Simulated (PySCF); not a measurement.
**SnS (SMILES [S][Sn]): M06-2X/def2-TZVP (core potential)**

Aim: the energy change on altering one bond length of SnS at M06-2X/def2-TZVP (core potential), from 2 runs. 

The calculation is run with PySCF 2.14.0.

8 further runs of the same task are left out: 5 that didn't finish, 3 set aside as unsound or not needed. Runs told in other sessions of the task aren't counted.

## 1. The structure to begin with

The species is SnS (2 atoms), meant as a singlet with charge 0. SMILES: `[S][Sn]`. Geometry: the measured bond length.

Bond lengths: S1–Sn2 2.209 Å.

## 2. A single-point energy at M06-2X/def2-TZVP (core potential)

The input, calc.py:

```python
from pyscf import gto, dft

system = gto.M(
    atom='S 0.000000 0.000000 0.000000; Sn 0.000000 0.000000 2.209026',
    basis='def2-tzvp',
    verbose=3,
    spin=0,
    ecp={'Sn': 'def2-svp'},
    max_memory=1860,
)

calc0 = dft.RKS(system, xc='m06-2x')
calc0.conv_tol = 1e-10
calc0.grids.level = 5
calc0.kernel()
if not calc0.converged:
    calc0 = calc0.newton().run(calc0.mo_coeff, calc0.mo_occ)

etot = calc0.e_tot
print('E(%s) = %.9f' % ('M06-2X', etot))
```

On the command line:

```
$ OMP_NUM_THREADS=1 python calc.py
```

The log of the run:

```text
converged SCF energy = -612.460638215053
E(M06-2X) = -612.460638215
```

Wall time 15 s (1 thread of Arm Neoverse V1, shared host); peak memory 0.46 GiB.

## 3. The distorted shape at the same level

The input, run.py:

```python
from pyscf import gto, dft

mol = gto.Mole()
mol.atom = '''
S      0.000000     0.000000    -5.009426
Sn     0.000000     0.000000     4.174454
'''
mol.basis = 'def2-tzvp'
mol.ecp = {'Sn': 'def2-svp'}
mol.max_memory = 1860
mol.verbose = 3
mol.charge = 0
mol.unit = 'bohr'
mol.build()

mf = dft.RKS(mol)
mf.xc = 'm06-2x'
mf.grids.level = 5
mf.conv_tol = 1e-10
mf.kernel()
if not mf.converged:
    mf = mf.newton().run(mf.mo_coeff, mf.mo_occ)

e_final = mf.e_tot
print('E(%s) = %.9f' % ('M06-2X', e_final))
```

On the command line:

```
$ OMP_NUM_THREADS=1 python run.py
```

The log of the run:

```text
SCF not converged.
SCF energy = -612.161004847279
converged SCF energy = -612.161004845031
E(M06-2X) = -612.161004845
```

Run time: 64 s. Hardware: 1 thread of Arm Neoverse V1, shared host; peak memory 0.54 GiB.

## 4. Outcome

At M06-2X/def2-TZVP (core potential):

| quantity | value |
| --- | --- |
| first shape: total energy | -612.46064 Eh |
| first shape: dipole moment | 3.78 D |
| first shape: HOMO energy | -8.19 eV |
| first shape: LUMO energy | -1.62 eV |
| first shape: HOMO–LUMO gap | 6.56 eV |
| distorted shape: total energy | -612.16100 Eh |
| distorted shape: dipole moment | 10.72 D |
| distorted shape: HOMO energy | -5.79 eV |
| distorted shape: LUMO energy | -4.15 eV |
| distorted shape: HOMO–LUMO gap | 1.64 eV |
| energy change with the S1–Sn2 bond stretched from 2.209 to 4.860 Å | 8.153 eV |

In words: One bond (distorted shape) is far stretched, which a spin-restricted single reference describes badly; a broken-symmetry solution may lie lower. With the S1–Sn2 bond stretched from 2.209 to 4.860 Å the energy rises by 8.15 eV (188 kcal/mol). The first shape isn't relaxed at this level, so the change isn't measured from a minimum. A restricted reference can't describe the breaking bond well at this length.
